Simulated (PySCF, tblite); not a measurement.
# C7H9NO: a rotation path, then NMR shifts on frames, part 2 of 2

tblite 0.8.0 and PySCF 2.14.0. Atoms count from 0. The steps go on from the part before.

### Step 5. NMR shieldings: image 4, PBE0/pcSseg-1

Job settings and geometry (Å):

```
{"job": {"kind": "nmr", "xc": "PBE0", "basis": "pcSseg-1", "pop": false}, "charge": 0, "multiplicity": 1}
C      2.252700    -3.850000    -0.100800
C      1.938300    -2.695800    -0.014400
C      1.623000    -1.294900     0.188900
O      1.923000    -0.692000     1.196200
N      0.981200    -0.749300    -0.873900
C      0.506400     0.612700    -0.895100
C     -1.034800     0.688600    -0.971000
C     -1.604300     1.451400     0.182700
C     -2.304400     2.561500     0.051000
H      2.522600    -4.861000    -0.196800
H      0.742100    -1.338100    -1.656600
H      0.949800     1.136100    -1.748300
H      0.871500     1.080400     0.022800
H     -1.433400    -0.330000    -0.961100
H     -1.343600     1.161800    -1.904000
H     -1.387300     1.045700     1.161900
H     -2.533400     2.969300    -0.920700
H     -2.678100     3.109700     0.898100
```

Level: GIAO PBE0/pcSseg-1 NMR shielding, non-relativistic, gas phase.

Output:

```text
coarse grid: 15336 points
cycle   1  E = -401.2940675398  dE =  1.442e+00  |g| = 8.962e-01  |ddm| = 3.924e+00
cycle   2  E = -400.6930041836  dE =  6.011e-01  |g| = 1.935e+00  |ddm| = 3.035e+00
cycle   3  E = -401.4471380154  dE = -7.541e-01  |g| = 2.595e-01  |ddm| = 2.396e+00
cycle   4  E = -401.4616885508  dE = -1.455e-02  |g| = 8.539e-02  |ddm| = 2.787e-01
cycle   5  E = -401.4630084157  dE = -1.320e-03  |g| = 3.203e-02  |ddm| = 7.036e-02
cycle   6  E = -401.4632196477  dE = -2.112e-04  |g| = 1.009e-02  |ddm| = 2.826e-02
cycle   7  E = -401.4632384480  dE = -1.880e-05  |g| = 4.740e-03  |ddm| = 8.292e-03
cycle   8  E = -401.4632434143  dE = -4.966e-06  |g| = 1.248e-03  |ddm| = 3.595e-03
final grid: 149008 points
cycle   9  E = -401.5279285356  dE = -3.040e-05  |g| = 1.284e-02  |ddm| = 4.435e-02
cycle  10  E = -401.5278405051  dE =  8.803e-05  |g| = 2.481e-02  |ddm| = 3.114e-02
cycle  11  E = -401.5279616205  dE = -1.211e-04  |g| = 2.940e-03  |ddm| = 2.259e-02
cycle  12  E = -401.5279635551  dE = -1.935e-06  |g| = 2.564e-04  |ddm| = 2.582e-03
cycle  13  E = -401.5279635608  dE = -5.790e-09  |g| = 2.155e-04  |ddm| = 4.134e-04
cycle  14  E = -401.5279635712  dE = -1.032e-08  |g| = 7.162e-05  |ddm| = 1.874e-04
cycle  15  E = -401.5279635723  dE = -1.162e-09  |g| = 1.796e-05  |ddm| = 5.819e-05
cycle  16  E = -401.5279635724  dE = -6.219e-11  |g| = 7.428e-06  |ddm| = 1.621e-05
converged SCF energy = -401.5279635724

GIAO shielding tensors (ppm)
atom      isotropic    diamagn.    paramagn.     s11        s22        s33       span
  0 C      107.223     256.561    -149.338     38.448     46.697    236.525    198.077
  1 C      104.468     253.187    -148.719     -1.367     18.366    296.405    297.773
  2 C       34.182     244.469    -210.286    -62.966     73.212     92.301    155.267
  3 O      -77.735     404.345    -482.081   -386.823   -205.595    359.212    746.035
  4 N      112.820     330.506    -217.686     -2.577    141.050    199.986    202.562
  5 C      148.123     247.704     -99.582    118.934    150.917    174.517     55.583
  6 C      143.103     249.041    -105.938    123.523    141.693    164.092     40.569
  7 C       40.921     255.499    -214.578    -82.375     47.004    158.134    240.509
  8 C       65.164     252.210    -187.046    -44.882     85.013    155.362    200.244
  9 H       29.597      32.457      -2.860     24.897     25.247     38.648     13.751
 10 H       26.562      34.012      -7.450     21.080     28.255     30.351      9.271
 11 H       28.707      30.570      -1.863     22.668     28.781     34.671     12.004
 12 H       27.500      32.085      -4.586     23.489     29.156     29.854      6.365
 13 H       29.654      32.571      -2.917     25.783     30.050     33.127      7.344
 14 H       29.261      32.536      -3.275     25.792     28.549     33.441      7.649
 15 H       25.353      32.631      -7.278     22.778     24.057     29.223      6.445
 16 H       26.448      30.056      -3.609     23.020     25.755     30.567      7.547
 17 H       26.484      28.693      -2.209     23.552     25.328     30.572      7.021
```

Run time: 81 s. Hardware: 1 thread of Intel Xeon at 2.50GHz, shared host; peak memory 0.9 GiB.

In short: δ C2 152.7, C7 146.0, C8 121.8, C1 82.5, H15 6.36, H16 5.27 ppm.

### Step 6. Nuclear shieldings: image 6, PBE0/pcSseg-1

Job settings and geometry (Å):

```
{"job": {"kind": "nmr", "xc": "PBE0", "basis": "pcSseg-1", "pop": false}, "charge": 0, "multiplicity": 1}
C      2.377400    -3.892800    -0.473000
C      2.021000    -2.775800    -0.220700
C      1.657200    -1.431600     0.183200
O      1.942600    -0.971000     1.267100
N      0.991600    -0.759400    -0.789100
C      0.466500     0.571000    -0.599700
C     -1.070800     0.592000    -0.660900
C     -1.627100     1.701700     0.172300
C     -2.348400     2.697600    -0.304800
H      2.683300    -4.868400    -0.715100
H      0.759900    -1.238100    -1.645300
H      0.878200     1.241600    -1.361400
H      0.816000     0.902800     0.381300
H     -1.442900    -0.363200    -0.279400
H     -1.403800     0.702300    -1.694700
H     -1.388800     1.648400     1.226600
H     -2.604500     2.758100    -1.350500
H     -2.715900     3.491000     0.322800
```

Method: GIAO PBE0/pcSseg-1 NMR shielding, non-relativistic, gas phase.

Output:

```text
coarse grid: 15336 points
cycle   1  E = -401.2973454022  dE =  1.443e+00  |g| = 8.947e-01  |ddm| = 3.927e+00
cycle   2  E = -400.7005910939  dE =  5.968e-01  |g| = 1.931e+00  |ddm| = 3.024e+00
cycle   3  E = -401.4497086828  dE = -7.491e-01  |g| = 2.586e-01  |ddm| = 2.384e+00
cycle   4  E = -401.4641604606  dE = -1.445e-02  |g| = 8.499e-02  |ddm| = 2.781e-01
cycle   5  E = -401.4654680361  dE = -1.308e-03  |g| = 3.194e-02  |ddm| = 7.021e-02
cycle   6  E = -401.4656786737  dE = -2.106e-04  |g| = 1.010e-02  |ddm| = 2.815e-02
cycle   7  E = -401.4656975617  dE = -1.889e-05  |g| = 4.708e-03  |ddm| = 8.269e-03
cycle   8  E = -401.4657024553  dE = -4.894e-06  |g| = 1.255e-03  |ddm| = 3.607e-03
final grid: 149008 points
cycle   9  E = -401.5309417127  dE = -2.951e-05  |g| = 1.273e-02  |ddm| = 4.617e-02
cycle  10  E = -401.5308570213  dE =  8.469e-05  |g| = 2.440e-02  |ddm| = 3.139e-02
cycle  11  E = -401.5309743879  dE = -1.174e-04  |g| = 3.007e-03  |ddm| = 2.243e-02
cycle  12  E = -401.5309763994  dE = -2.012e-06  |g| = 2.746e-04  |ddm| = 2.617e-03
cycle  13  E = -401.5309764083  dE = -8.833e-09  |g| = 2.021e-04  |ddm| = 4.177e-04
cycle  14  E = -401.5309764169  dE = -8.624e-09  |g| = 7.556e-05  |ddm| = 1.884e-04
cycle  15  E = -401.5309764182  dE = -1.284e-09  |g| = 2.007e-05  |ddm| = 5.934e-05
cycle  16  E = -401.5309764183  dE = -8.333e-11  |g| = 7.428e-06  |ddm| = 1.720e-05
converged SCF energy = -401.5309764183

GIAO shielding tensors (ppm)
atom      isotropic    diamagn.    paramagn.     s11        s22        s33       span
  0 C      107.334     256.543    -149.209     38.517     46.731    236.753    198.236
  1 C      104.513     253.074    -148.561     -1.255     18.383    296.411    297.666
  2 C       34.262     243.858    -209.596    -62.821     73.378     92.229    155.050
  3 O      -80.822     403.884    -484.705   -393.603   -208.512    359.650    753.253
  4 N      116.950     330.891    -213.941      2.113    146.578    202.160    200.046
  5 C      147.159     248.243    -101.084    115.836    151.998    173.642     57.806
  6 C      143.393     249.403    -106.011    120.142    144.492    165.544     45.402
  7 C       42.152     255.632    -213.480    -78.856     50.918    154.394    233.250
  8 C       63.959     251.946    -187.987    -48.134     83.926    156.085    204.220
  9 H       29.612      32.442      -2.830     24.900     25.265     38.671     13.771
 10 H       26.584      34.361      -7.778     21.055     28.418     30.279      9.224
 11 H       28.917      31.124      -2.208     23.446     28.774     34.530     11.084
 12 H       27.383      32.675      -5.292     22.660     29.343     30.145      7.484
 13 H       29.593      32.916      -3.322     25.764     29.962     33.054      7.291
 14 H       29.312      33.040      -3.728     26.005     28.974     32.957      6.952
 15 H       25.493      31.781      -6.289     23.174     24.305     28.999      5.825
 16 H       26.339      30.255      -3.916     22.936     25.641     30.440      7.504
 17 H       26.438      27.860      -1.421     23.481     25.321     30.514      7.032
```

Wall time 84 s (1 thread of Intel Xeon at 2.50GHz, shared host); peak memory 0.9 GiB.

Key values: δ C2 152.7, C7 144.8, C8 123.0, C1 82.4, H15 6.22, H16 5.38 ppm.

### Step 7. NMR shieldings: image 8, PBE0/pcSseg-1

Job settings and geometry (Å):

```
{"job": {"kind": "nmr", "xc": "PBE0", "basis": "pcSseg-1", "pop": false}, "charge": 0, "multiplicity": 1}
C      2.410500    -3.856300    -0.837400
C      2.033900    -2.796700    -0.420000
C      1.616600    -1.546500     0.183400
O      1.818300    -1.275900     1.347300
N      0.999900    -0.723500    -0.700500
C      0.457900     0.557600    -0.319200
C     -1.077400     0.550200    -0.304500
C     -1.606500     1.885500     0.110200
C     -2.347000     2.665300    -0.654300
H      2.734300    -4.779200    -1.221200
H      0.829800    -1.049800    -1.639100
H      0.816100     1.324000    -1.014600
H      0.840200     0.775800     0.680800
H     -1.412800    -0.211500     0.404500
H     -1.453500     0.289400    -1.296600
H     -1.329100     2.200200     1.107500
H     -2.635900     2.375100    -1.651700
H     -2.704200     3.622700    -0.315900
```

Method: GIAO PBE0/pcSseg-1 NMR shielding, non-relativistic, gas phase.

Output:

```text
coarse grid: 15336 points
cycle   1  E = -401.3021192953  dE =  1.443e+00  |g| = 8.936e-01  |ddm| = 3.943e+00
cycle   2  E = -400.7089279472  dE =  5.932e-01  |g| = 1.926e+00  |ddm| = 3.027e+00
cycle   3  E = -401.4540764550  dE = -7.451e-01  |g| = 2.579e-01  |ddm| = 2.384e+00
cycle   4  E = -401.4684546422  dE = -1.438e-02  |g| = 8.487e-02  |ddm| = 2.789e-01
cycle   5  E = -401.4697615103  dE = -1.307e-03  |g| = 3.179e-02  |ddm| = 7.130e-02
cycle   6  E = -401.4699704082  dE = -2.089e-04  |g| = 1.004e-02  |ddm| = 2.800e-02
cycle   7  E = -401.4699890313  dE = -1.862e-05  |g| = 4.680e-03  |ddm| = 8.252e-03
cycle   8  E = -401.4699938590  dE = -4.828e-06  |g| = 1.264e-03  |ddm| = 3.620e-03
final grid: 149008 points
cycle   9  E = -401.5334719689  dE = -2.990e-05  |g| = 1.270e-02  |ddm| = 4.298e-02
cycle  10  E = -401.5333891905  dE =  8.278e-05  |g| = 2.417e-02  |ddm| = 3.090e-02
cycle  11  E = -401.5335043664  dE = -1.152e-04  |g| = 3.048e-03  |ddm| = 2.233e-02
cycle  12  E = -401.5335064228  dE = -2.056e-06  |g| = 2.962e-04  |ddm| = 2.667e-03
cycle  13  E = -401.5335064344  dE = -1.162e-08  |g| = 2.045e-04  |ddm| = 4.636e-04
cycle  14  E = -401.5335064432  dE = -8.783e-09  |g| = 7.709e-05  |ddm| = 1.887e-04
cycle  15  E = -401.5335064445  dE = -1.326e-09  |g| = 2.140e-05  |ddm| = 6.022e-05
cycle  16  E = -401.5335064446  dE = -9.300e-11  |g| = 7.821e-06  |ddm| = 1.876e-05
converged SCF energy = -401.5335064446

GIAO shielding tensors (ppm)
atom      isotropic    diamagn.    paramagn.     s11        s22        s33       span
  0 C      107.354     256.650    -149.295     38.559     46.641    236.863    198.305
  1 C      104.544     252.561    -148.017     -1.187     18.513    296.307    297.494
  2 C       33.854     244.078    -210.224    -63.046     72.082     92.527    155.573
  3 O      -80.233     403.913    -484.146   -393.209   -207.753    360.261    753.470
  4 N      119.981     331.269    -211.289      9.907    144.031    206.004    196.097
  5 C      145.267     248.209    -102.943    111.067    154.900    169.833     58.765
  6 C      143.874     248.623    -104.749    120.561    141.834    169.228     48.667
  7 C       42.698     255.825    -213.127    -79.906     49.275    158.726    238.631
  8 C       63.402     252.201    -188.799    -49.671     83.148    156.731    206.402
  9 H       29.613      32.463      -2.850     24.895     25.266     38.678     13.783
 10 H       26.589      34.741      -8.153     20.893     28.779     30.094      9.201
 11 H       29.202      31.692      -2.490     23.553     29.591     34.461     10.908
 12 H       27.179      32.595      -5.416     22.689     28.673     30.176      7.486
 13 H       29.267      32.549      -3.282     25.823     29.266     32.710      6.887
 14 H       29.737      33.708      -3.971     26.000     30.167     33.045      7.045
 15 H       25.589      31.020      -5.431     23.154     24.690     28.924      5.771
 16 H       26.229      30.800      -4.571     22.852     25.548     30.286      7.433
 17 H       26.367      27.337      -0.971     23.484     25.276     30.340      6.856
```

Run time: 83 s. Hardware: 1 thread of Intel Xeon at 2.50GHz, shared host; peak memory 0.9 GiB.

This run: δ C2 153.1, C7 144.2, C8 123.5, C1 82.4, H15 6.13, H16 5.49 ppm.

### Step 8. Comparing the runs: NMR shifts

Shifts (ppm) of some atoms, chosen among heavy atoms and hydrogens apart, with basis size and wall time:

```
  frame     C7    C5    C6   H11   H14     O3     N4  functions  time
image 0  144.1  41.7  41.5  2.96  2.07  420.8  146.7        198  88 s
image 2  145.8  40.8  44.0  3.04  2.22  415.8  152.9        198  85 s
image 4  146.0  38.8  43.8  3.01  2.46  413.8  154.9        198  81 s
image 6  144.8  39.8  43.5  2.80  2.41  416.9  150.8        198  84 s
image 8  144.2  41.7  43.1  2.52  1.98  416.3  147.7        198  83 s
```

### Step 9. Outcome

The summary covers parts 1 to 2.

| quantity | value |
| --- | --- |
| barrier | 0.095 eV (2.2 kcal/mol) at image 4 |
| end to end (GFN2-xTB) | -0.002 eV |
| 13C shifts against TMS (PBE0/pcSseg-1, image 0) | 153.8, 144.1, 123.3, 82.3, 79.5, 41.7, 41.5 ppm |
| 1H shifts against TMS (PBE0/pcSseg-1, image 0) | 6.31, 5.49, 5.40, 4.93, 4.40, 2.96, 2.18, 2.12, 2.07 ppm |
| 17O shifts against H2O (PBE0/pcSseg-1, image 0) | 420.8 ppm |
| 15N shifts against NH3 (PBE0/pcSseg-1, image 0) | 146.7 ppm |
| range of the shift of N4 | 146.7 to 154.9 ppm |

Along the band the dihedral turns by 114°, and the top (dihedral 122°) lies 2.2 kcal/mol above the start (GFN2-xTB, rough), so at room temperature this motion is fast. The top was not checked by a frequency run. Shifts at one fixed geometry are not the observed spectrum, which averages over the motion. In the first frame run (image 0): Shielding is most anisotropic at O3 (span 757 ppm, paramagnetic term -488 ppm). In ppm, N4 moves most: its shift spreads over 8.2 ppm, from 146.7 (image 0) to 154.9 (image 4).
